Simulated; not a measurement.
This was printed by a script on the program through its Python package, for a geometry optimisation of BH3O2SiTe, SMILES O[SiH]1OB1[TeH]. What did the script look like? Use: PBE, def2-SVP basis, multiplicity 1, D4 dispersion.

Input file `bh3o2site.xyz`:
```text
8

O    -0.22260    1.84820   -0.01300
Si    0.91440    0.71840    0.37120
O     1.19210   -0.21750   -0.99270
B     0.53210   -1.13850   -0.14740
Te   -1.18380   -2.62380    0.01740
H    -1.10620    1.56450    0.38000
H     2.23220    1.20580    0.89750
H    -2.26610   -1.41430   -0.56870
```

Running `python opt.py` prints:
```text
[INFO] step   1  E = -19975.106141 eV  largest force component 3.4088 eV/A
[INFO] step   2  E = -19975.684071 eV  largest force component 1.9909 eV/A
[INFO] step   3  E = -19975.921393 eV  largest force component 0.8379 eV/A
[INFO] step   4  E = -19975.993910 eV  largest force component 0.6556 eV/A
[INFO] step   5  E = -19976.034376 eV  largest force component 0.5259 eV/A
[INFO] step   6  E = -19976.047872 eV  largest force component 0.3056 eV/A
[INFO] step   7  E = -19976.076962 eV  largest force component 0.2676 eV/A
[INFO] step   8  E = -19976.124223 eV  largest force component 0.6549 eV/A
[INFO] step   9  E = -19976.198562 eV  largest force component 0.8326 eV/A
[INFO] step  10  E = -19976.275518 eV  largest force component 0.5379 eV/A
[INFO] step  11  E = -19976.352253 eV  largest force component 0.4263 eV/A
[INFO] step  12  E = -19976.369856 eV  largest force component 0.5650 eV/A
[INFO] step  13  E = -19976.380688 eV  largest force component 0.4435 eV/A
[INFO] step  14  E = -19976.377793 eV  largest force component 0.7579 eV/A
[INFO] step  15  E = -19976.403359 eV  largest force component 0.1448 eV/A
[INFO] step  16  E = -19976.403723 eV  largest force component 0.2886 eV/A
[INFO] step  17  E = -19976.406621 eV  largest force component 0.0361 eV/A
[INFO] step  18  E = -19976.406847 eV  largest force component 0.0396 eV/A
[INFO] step  19  E = -19976.407028 eV  largest force component 0.0149 eV/A
[INFO] step  20  E = -19976.407049 eV  largest force component 0.0026 eV/A
[INFO] E = -19976.407084 eV = -734.1194198 Ha
converged: True  doubts: none
[INFO] final positions (A) and the move of each atom
[INFO] O     0.17726    2.27546    0.19779    0.6220
[INFO] Si    0.68212    0.71059    0.49067    0.2613
[INFO] O     1.08673   -0.25240   -0.98289    0.1114
[INFO] B     0.05069   -0.88124   -0.36803    0.5887
[INFO] Te   -1.08441   -2.62859   -0.92892    0.9515
[INFO] H    -0.68774    2.35938   -0.24135    1.0923
[INFO] H     1.90579    0.86138    1.32869    0.6412
[INFO] H    -2.03834   -2.50178    0.44834    1.5063
```

The script that was run (others could print the same):

`opt.py`
```python
"""Relax the BH3O2SiTe molecule."""

from dataclasses import dataclass
import logging
import sys

import dft as az
import numpy as np

logging.basicConfig(stream=sys.stdout, format="[%(levelname)s] %(message)s")
log = logging.getLogger("dft_job")
log.setLevel(logging.INFO)


@dataclass(frozen=True)
class Options:
    basis: str = "def2-SVP"
    functional: str = "PBE"
    vdw: str = "d4"


cfg = Options()


def main() -> None:
    system = az.Crystal.molecule_from_extxyz("bh3o2site.xyz")

    calculation = (
        system.calculation()
        .basis(gaussian=cfg.basis)
        .functional(cfg.functional, dispersion=cfg.vdw)
    )
    symbols = [site.symbol for site in system.cartesian_sites]
    start = np.array([site.position_ang for site in system.cartesian_sites], dtype=float)
    def progress(event):
        if event["event"] == "relax_step":
            row = event["data"]
            log.info(f"step {row['step']:3d}  E = {row['lagrangian_ev']:.6f} eV  largest force component {row['allowed_force_max_ev_ang']:.4f} eV/A")


    data = calculation.relax(force_tolerance=0.005).session().plan().execute(on_event=progress).report
    end = np.array(data["positions_ang"])

    log.info(f"E = {data['free_energy_ev']:.6f} eV = {data['free_energy_ev'] / 27.211386246:.7f} Ha")
    print("converged:", data["converged"], " doubts:", data["published_state_doubts"] or "none")

    log.info("final positions (A) and the move of each atom")
    for symbol, xyz, old in zip(symbols, end, start):
        log.info(f"{symbol:2s} {xyz[0]:10.5f} {xyz[1]:10.5f} {xyz[2]:10.5f}   {np.linalg.norm(xyz - old):7.4f}")
    with open("bh3o2site_opt.xyz", "w") as handle:
        handle.write(f"{len(symbols)}\nrelaxed BH3O2SiTe\n")
        handle.writelines(f"{s:2s} {x:11.6f} {y:11.6f} {z:11.6f}\n" for s, (x, y, z) in zip(symbols, end))


if __name__ == "__main__":
    main()
```

Total energies depend on the basis set; only differences at equal settings carry meaning. The end point is the stationary point reached from this start; no frequency run checks that it is a minimum, and the basis set is modest. def2 sets replace the cores of elements past krypton by effective core potentials. Timing: 59 s on 1 thread of AMD EPYC 7B13 (Zen 3), on a shared host, peak memory 0.23 GiB.
